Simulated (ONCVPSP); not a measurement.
**Tellurium: generating and testing an ONCV potential**

Do these settings give a usable potential? It is generated, then checked for transferability, scattering, ghosts and hardness.

Program: ONCVPSP 4.0.1.1 (patched build). Reference atom: PBE, scalar-relativistic, spherical and spin-unpolarised. All values are calculated.

### Step 1. Starting point

Typed settings, in words:

```json
{
  "element": "tellurium (Te, Z = 52)",
  "type": "optimised norm-conserving Vanderbilt (ONCV)",
  "frozen core": "[Kr] 4d10",
  "valence charge": "6",
  "reference configuration": "5s2 5p3.5 (charge +0.5)",
  "partial waves": "5s: rc 1.85 bohr, ncon 4, nbas 8, qcut 3.2 1/bohr, 3 projectors, debl 1.2 Ha; 5p: rc 2.00 bohr, ncon 5, nbas 9, qcut 4 1/bohr, 2 projectors, debl 3.6 Ha",
  "local potential": "polynomial inside 1.55 bohr (lpopt 1, dvloc0 0 Ha)",
  "core correction": "not asked for"
}
```

The nodes and maxima of the atom's own shells, from an earlier all-electron run, set the scale for the radii.

All-electron outer shells of the reference configuration (PBE, scalar-relativistic, ld1.x):

```json
{"shell": "4p", "level (eV)": "-118.75", "outermost node (bohr)": "0.38", "outermost maximum (bohr)": "0.74"}
{"shell": "4d", "level (eV)": "-45.98", "outermost node (bohr)": "0.36", "outermost maximum (bohr)": "0.81"}
{"shell": "5s", "level (eV)": "-19.14", "outermost node (bohr)": "0.91", "outermost maximum (bohr)": "1.80"}
{"shell": "5p", "level (eV)": "-9.69", "outermost node (bohr)": "1.00", "outermost maximum (bohr)": "2.14"}
```

### Step 2. Generating the potential

Contents of Te.dat:

```
# ATOM AND REFERENCE CONFIGURATION
# atsym  z   nc   nv     iexc    psfile
  Te 52.00    9    2        4      upf
#
#   n    l    f
    1    0    2.00
    2    0    2.00
    2    1    6.00
    3    0    2.00
    3    1    6.00
    3    2   10.00
    4    0    2.00
    4    1    6.00
    4    2   10.00
    5    0    2.00
    5    1    3.50
#
# PSEUDOPOTENTIAL AND OPTIMIZATION
# lmax
    1
#
#   l,   rc,      ep,       ncon, nbas, qcut
    0    1.85    0.00    4    8    3.20
    1    2.00    0.00    5    9    4.00
#
# LOCAL POTENTIAL
# lloc, lpopt,  rc(5),   dvloc0
    4    1    1.55    0.00
#
# VANDERBILT-KLEINMAN-BYLANDER PROJECTORs
# l, nproj, debl
    0    3    1.20
    1    2    3.60
#
# MODEL CORE CHARGE
# icmod, fcfact, rcfact
    0    0.00    0.00
#
# LOG DERIVATIVE ANALYSIS
# epsh1, epsh2, depsh
   -2.00    5.00    0.02
#
# OUTPUT GRID
# rlmax, drl
    6.00    0.01
#
# TEST CONFIGURATIONS
# ncnf
    4
# nvcnf
#   n    l    f
    2
    5    0    2.00
    5    1    4.00
#
    2
    5    0    2.00
    5    1    3.00
#
    2
    5    0    2.00
    5    1    2.00
#
    2
    5    0    0.00
    5    1    6.00
#
```

Command:

```bash
$ oncvpsp.x < Te.dat > Te.out
```

The output, Te.out (without the consistency checks and plot data):

```text
ONCVPSP  (Optimized Norm-Conservinng Vanderbilt PSeudopotential)
scalar-relativistic version 4.0.1.1, modified

#   n    l    f        energy (Ha)
    1    0    2.00    -1.1625164E+03
    2    0    2.00    -1.7840702E+02
    2    1    6.00    -1.6016658E+02
    3    0    2.00    -3.5631850E+01
    3    1    6.00    -2.9703229E+01
    3    2   10.00    -2.0741570E+01
    4    0    2.00    -6.2006409E+00
    4    1    6.00    -4.3639043E+00
    4    2   10.00    -1.6898047E+00
    5    0    2.00    -7.0331934E-01
    5    1    3.50    -3.5603809E-01

Reference configufation results
  iterations    25
  all-electron total energy (Ha)   -6.79433835D+03

Begin loop to  construct optimized pseudo wave functions
and semi-local pseudopoentials for all angular momenta

   Wellstate for l =  0  n =  6
     eigenvalue =   0.4967
     asymptotic potential =   0.9967
     half-point radius =  3.6175

   Wellstate for l =  0  n =  7
     eigenvalue =   1.6967
     asymptotic potential =   2.1967
     half-point radius =  3.9841

Calculating optimized projector #   1

 for l=   0

    Fraction of norm inside rc  0.416717
    Optimizing pswf for qcut=   3.19 a_B^-1,  ecut=   5.09 Ha
    Residual kinetic energy error=  1.06D-02 Ha

    Energy error per electron        Cutoff
         Ha          eV             Ha
         0.01000     0.27211        5.26
         0.00100     0.02721       25.44
         0.00010     0.00272       48.21
         0.00001     0.00027       55.58

Calculating optimized projector #   2

 for l=   0

    Fraction of norm inside rc  0.161424
    Optimizing pswf for qcut=   3.19 a_B^-1,  ecut=   5.09 Ha
    Residual kinetic energy error=  1.54D-02 Ha

    Energy error per electron        Cutoff
         Ha          eV             Ha
         0.01000     0.27211        5.56
         0.00100     0.02721       21.66
         0.00010     0.00272       63.37
         0.00001     0.00027       74.69

Calculating optimized projector #   3

 for l=   0

    Fraction of norm inside rc  0.093244
    Optimizing pswf for qcut=   3.19 a_B^-1,  ecut=   5.09 Ha
    Residual kinetic energy error=  4.57D-02 Ha

    Energy error per electron        Cutoff
         Ha          eV             Ha
         0.01000     0.27211        7.09
         0.00100     0.02721       22.80
         0.00010     0.00272       46.42
         0.00001     0.00027       70.22

   Wellstate for l =  1  n =  7
     eigenvalue =   3.2440
     asymptotic potential =   3.7440
     half-point radius =  3.3042

Calculating optimized projector #   1

 for l=   1

    Fraction of norm inside rc  0.290713
    Optimizing pswf for qcut=   4.00 a_B^-1,  ecut=   8.00 Ha
    Residual kinetic energy error=  4.68D-04 Ha

    Energy error per electron        Cutoff
         Ha          eV             Ha
         0.01000     0.27211        3.62
         0.00100     0.02721        7.15
         0.00010     0.00272       14.63
         0.00001     0.00027       50.63

Calculating optimized projector #   2

 for l=   1

    Fraction of norm inside rc  0.119068
    Optimizing pswf for qcut=   4.00 a_B^-1,  ecut=   8.00 Ha
    Residual kinetic energy error=  3.78D-02 Ha

    Energy error per electron        Cutoff
         Ha          eV             Ha
         0.01000     0.27211       13.48
         0.00100     0.02721       70.76
         0.00010     0.00272       84.73
         0.00001     0.00027       92.62

Construct Vanderbilt / Kleinmman-Bylander projectors

B matrix Hermiticity error, ll=   0
   1   2    1.0196E-04
   1   3   -1.8637E-04
   2   3    7.2157E-05

  Orthonormal projector coefficients -9.3192E+01  7.0788E+00  1.3039E+00

B matrix Hermiticity error, ll=   1
   1   2   -2.4611E-04

  Orthonormal projector coefficients  6.3394E+00  1.2056E+00

Pseudoatom total energy   -7.915181

Diagnostic tests using Vanderbilt-Kleinman-Bylander pseudopotentials
  1 or more projectors used as specified by nproj input data

   l    rcore       rmatch      e in        delta e   norm test  slope test

   0   1.8503737   1.9065550  -0.7033193  -0.0000034   1.0000552   1.0000850
   0   1.8503737   1.9065550   0.4966807   0.0000019   1.0001980   1.0001980
   0   1.8503737   1.9065550   1.6966806   0.0000007   1.0002994   1.0002994

   1   2.0000147   2.0607395  -0.3560381   0.0000003   1.0000278   0.9999933
   1   2.0000147   2.0607395   3.2439619   0.0000355   1.0003926   1.0003926

 Testing for bound ghosts
   n   l    E NL Schr. Eq   E Basis Diag.   E Cutoff

       0                      -49.717143    101.41  WARNING - GHOST(-)
   1   0       -0.703323       -0.701912    101.41

   2   1       -0.356038       -0.350545     98.29

 Testing for highly-localized positive-energy ghosts
       l    <radius>/rc     E Basis Diag.   E Cutoff

       0        0.269733        3.448233    101.41  WARNING - GHOST(+)

       0        0.928998       15.257259    101.41  WARNING - GHOST(+)

       1        0.743335        5.289921     98.29  WARNING - GHOST(+)

Test configuration 0

   n   l     f        eae           eps        diff
   1   0  2.0000-1162.51637775
   2   0  2.0000 -178.40701909
   2   1  6.0000 -160.16658473
   3   0  2.0000  -35.63184961
   3   1  6.0000  -29.70322902
   3   2 10.0000  -20.74156979
   4   0  2.0000   -6.20064089
   4   1  6.0000   -4.36390426
   4   2 10.0000   -1.68980471
   5   0  2.0000   -0.70331934   -0.70332274   -3.40D-06
   5   1  3.5000   -0.35603809   -0.35603783    2.64D-07

    Total energies and differences
      AE_ref= -6.79433835D+03  AE_tst= -6.79433835D+03  dif=  0.00D+00
      PS_ref= -7.91518149D+00  PS_tst= -7.91518149D+00  dif=  8.88D-16
      PSP excitation error= -8.88D-16

Test configuration 1

   n   l     f        eae           eps        diff
   1   0  2.0000-1162.35542702
   2   0  2.0000 -178.24669001
   2   1  6.0000 -160.00617970
   3   0  2.0000  -35.47180848
   3   1  6.0000  -29.54318162
   3   2 10.0000  -20.58152409
   4   0  2.0000   -6.04114043
   4   1  6.0000   -4.20445660
   4   2 10.0000   -1.53071796
   5   0  2.0000   -0.55523108   -0.55514476    8.63D-05
   5   1  4.0000   -0.21877984   -0.21870580    7.40D-05

    Total energies and differences
      AE_ref= -6.79433835D+03  AE_tst= -6.79448158D+03  dif= -1.43D-01
      PS_ref= -7.91518149D+00  PS_tst= -8.05842788D+00  dif= -1.43D-01
      PSP excitation error=  1.47D-05

Test configuration 2

   n   l     f        eae           eps        diff
   1   0  2.0000-1162.69189848
   2   0  2.0000 -178.58157394
   2   1  6.0000 -160.34125294
   3   0  2.0000  -35.80595409
   3   1  6.0000  -29.87734254
   3   2 10.0000  -20.91568308
   4   0  2.0000   -6.37386034
   4   1  6.0000   -4.53702394
   4   2 10.0000   -1.86233163
   5   0  2.0000   -0.86152193   -0.86170805   -1.86D-04
   5   1  3.0000   -0.50283714   -0.50300514   -1.68D-04

    Total energies and differences
      AE_ref= -6.79433835D+03  AE_tst= -6.79412405D+03  dif=  2.14D-01
      PS_ref= -7.91518149D+00  PS_tst= -7.70078807D+00  dif=  2.14D-01
      PSP excitation error= -9.37D-05

Test configuration 3

   n   l     f        eae           eps        diff
   1   0  2.0000-1163.08063762
   2   0  2.0000 -178.96723614
   2   1  6.0000 -160.72726474
   3   0  2.0000  -36.19016583
   3   1  6.0000  -30.26158127
   3   2 10.0000  -21.29992836
   4   0  2.0000   -6.75512185
   4   1  6.0000   -4.91791573
   4   2 10.0000   -2.24124864
   5   0  2.0000   -1.20225398   -1.20297526   -7.21D-04
   5   1  2.0000   -0.81967105   -0.82035313   -6.82D-04

    Total energies and differences
      AE_ref= -6.79433835D+03  AE_tst= -6.79346532D+03  dif=  8.73D-01
      PS_ref= -7.91518149D+00  PS_tst= -7.04146460D+00  dif=  8.74D-01
      PSP excitation error= -6.85D-04

Test configuration 4

   n   l     f        eae           eps        diff
   1   0  2.0000-1162.45868572
   2   0  2.0000 -178.34831395
   2   1  6.0000 -160.10742993
   3   0  2.0000  -35.57488871
   3   1  6.0000  -29.64619061
   3   2 10.0000  -20.68444024
   4   0  2.0000   -6.14296498
   4   1  6.0000   -4.30547135
   4   2 10.0000   -1.62744425
   5   1  6.0000   -0.25810108   -0.25785939    2.42D-04

    Total energies and differences
      AE_ref= -6.79433835D+03  AE_tst= -6.79379430D+03  dif=  5.44D-01
      PS_ref= -7.91518149D+00  PS_tst= -7.37173624D+00  dif=  5.43D-01
      PSP excitation error=  6.02D-04
```

Wall time 4.6 s (1 thread of Neoverse-N1, shared host).

All-electron and pseudo partial waves u(r) = r·R(r), from the program's wave files:

| r (bohr) | 5s AE | 5s PS | 5p AE | 5p PS |
| --- | --- | --- | --- | --- |
| 0.100 | -0.1469 | 0.0169 | -0.0701 | 0.0019 |
| 0.200 | 0.2248 | 0.0336 | 0.1888 | 0.0078 |
| 0.300 | 0.1889 | 0.0521 | 0.1434 | 0.0183 |
| 0.400 | -0.0949 | 0.0760 | -0.0599 | 0.0339 |
| 0.500 | -0.3262 | 0.1089 | -0.2360 | 0.0548 |
| 0.600 | -0.4058 | 0.1524 | -0.3184 | 0.0813 |
| 0.700 | -0.3487 | 0.2048 | -0.3090 | 0.1139 |
| 0.800 | -0.2061 | 0.2625 | -0.2347 | 0.1528 |
| 0.900 | -0.0251 | 0.3233 | -0.1233 | 0.1980 |
| 1.000 | 0.1603 | 0.3872 | 0.0029 | 0.2485 |
| 1.100 | 0.3303 | 0.4558 | 0.1294 | 0.3029 |
| 1.200 | 0.4750 | 0.5299 | 0.2473 | 0.3596 |
| 1.300 | 0.5910 | 0.6062 | 0.3521 | 0.4172 |
| 1.400 | 0.6787 | 0.6780 | 0.4417 | 0.4746 |
| 1.500 | 0.7407 | 0.7374 | 0.5161 | 0.5298 |
| 1.600 | 0.7802 | 0.7785 | 0.5759 | 0.5802 |
| 1.700 | 0.8008 | 0.8005 | 0.6222 | 0.6231 |
| 1.800 | 0.8058 | 0.8057 | 0.6564 | 0.6565 |
| 1.900 | 0.7982 | 0.7982 | 0.6799 | 0.6799 |
| 2.000 | 0.7808 | 0.7807 | 0.6941 | 0.6941 |
| 2.100 | 0.7558 | 0.7558 | 0.7003 | 0.7002 |
| 2.200 | 0.7253 | 0.7253 | 0.6996 | 0.6996 |
| 2.300 | 0.6909 | 0.6909 | 0.6932 | 0.6932 |
| 2.400 | 0.6540 | 0.6540 | 0.6821 | 0.6821 |
| 2.500 | 0.6157 | 0.6156 | 0.6672 | 0.6672 |
| 2.600 | 0.5768 | 0.5768 | 0.6492 | 0.6492 |

### Step 3. The configuration tests of the same run

The tests as a table, with energies relative to 5s2 5p3.5.

```csv
valence configuration,charge,ΔE all-electron (eV),error AE − PS (meV)
5s2 5p4,0,-3.898,+0.4
5s2 5p3,+1,5.831,-2.5
5s2 5p2,+2,23.756,-19
5s0 5p6,0,14.804,+16
```

### Step 4. Scattering by logarithmic derivatives

Taken from the files of the generation run. The phase is arctan(r·R′/R) of the radial function R, unwrapped, with energies in Ha. A pole is an energy at which the radial function vanishes at the test radius. The pseudo phase is shifted by a multiple of π to meet the all-electron one at the reference energy. Levels narrower than the energy grid can be missing from the poles. The last column is the largest difference on the grid between −0.5 and +0.5 Ha.

```tsv
channel	radius (bohr)	reference (Ha)	poles AE	poles PS	window around the reference with phases within 0.05 rad (Ha)	largest difference near zero (rad)
s	1.87	-0.70	1.66	1.66, 3.46	below 3.4	0.000
p	2.02	-0.36	1.92	1.90	below 4.2	0.002
```

Phases (rad) along the scan:

| E (Ha) | p AE | p PS | s AE | s PS |
| --- | --- | --- | --- | --- |
| -1.98 | 1.120 | 1.112 | 0.833 | 0.832 |
| -1.62 | 1.007 | 0.999 | 0.518 | 0.518 |
| -1.26 | 0.803 | 0.797 | -0.043 | -0.043 |
| -0.90 | 0.391 | 0.386 | -0.657 | -0.657 |
| -0.54 | -0.316 | -0.317 | -1.031 | -1.031 |
| -0.18 | -0.891 | -0.891 | -1.232 | -1.232 |
| 0.18 | -1.179 | -1.181 | -1.350 | -1.350 |
| 0.54 | -1.331 | -1.333 | -1.428 | -1.428 |
| 0.90 | -1.424 | -1.426 | -1.485 | -1.485 |
| 1.26 | -1.488 | -1.490 | -1.529 | -1.529 |
| 1.62 | -1.537 | -1.539 | -1.567 | -1.567 |
| 1.98 | -1.578 | -1.580 | -1.600 | -1.600 |
| 2.34 | -1.615 | -1.617 | -1.632 | -1.632 |
| 2.70 | -1.653 | -1.654 | -1.665 | -1.665 |
| 3.06 | -1.694 | -1.694 | -1.700 | -1.704 |
| 3.42 | -1.744 | -1.744 | -1.742 | -1.958 |
| 3.78 | -1.812 | -1.816 | -1.795 | -4.910 |
| 4.14 | -1.919 | -1.947 | -1.870 | -4.977 |
| 4.50 | -2.123 | -2.335 | -1.987 | -5.068 |
| 4.86 | -2.619 | -3.904 | -2.203 | -5.211 |

### Step 5. Plane-wave cutoff and ghosts

From the same output: the cutoffs (Ha) at which the residual kinetic energy of the hardest occupied pseudo-wave falls to 1 and 0.1 mHa per electron are 25 Ha and 48 Ha.

The program's own ghost test: GHOST(-) flagged for s at -1352.9 eV; GHOST(+) flagged for s at 93.8 eV, s at 415.2 eV, p at 143.9 eV.

Cutoff (Ha) at which the first wave of each channel reaches a given error (Ha per electron):

| error | s | p |
| --- | --- | --- |
| 1.0e-02 | 5.3 | 3.6 |
| 3.2e-03 | 11.0 | 5.8 |
| 1.0e-03 | 25.4 | 7.1 |
| 3.2e-04 | 43.1 | 8.9 |
| 1.0e-04 | 48.2 | 14.6 |
| 3.2e-05 | 52.0 | 27.0 |
| 1.0e-05 | 55.6 | 50.6 |

### Step 6. Summary of results

| quantity | value |
| --- | --- |
| cutoffs for 1 and 0.1 mHa per electron, occupied waves | 25 Ha and 48 Ha |
| bound ghosts | s at -1352.87 eV |
| GHOST(+) flags | s at 94 eV, s at 415 eV, p at 144 eV |
| largest test error (AE − PS) | -19 meV, for 5s2 5p2 |
| largest phase difference near zero energy, channels read | 0.002 rad |

**Reading.** A bound ghost (s) makes it unfit for use: electrons can fall into a state that the atom doesn't have. By total energies transferability is good: the largest error is 19 meV on 23.8 eV, for 5s2 5p2. Atomic tests can pass in spite of a ghost, since they solve only for the levels asked. By its cutoff, 25 Ha for the looser tolerance, it is of middling hardness. At the looser tolerance the 5s wave is the slowest; 5p needs 7 Ha. Near zero energy the phases of the channels with partial waves agree within 0.002 rad. The program also flags highly localised states, GHOST(+) (s, p).
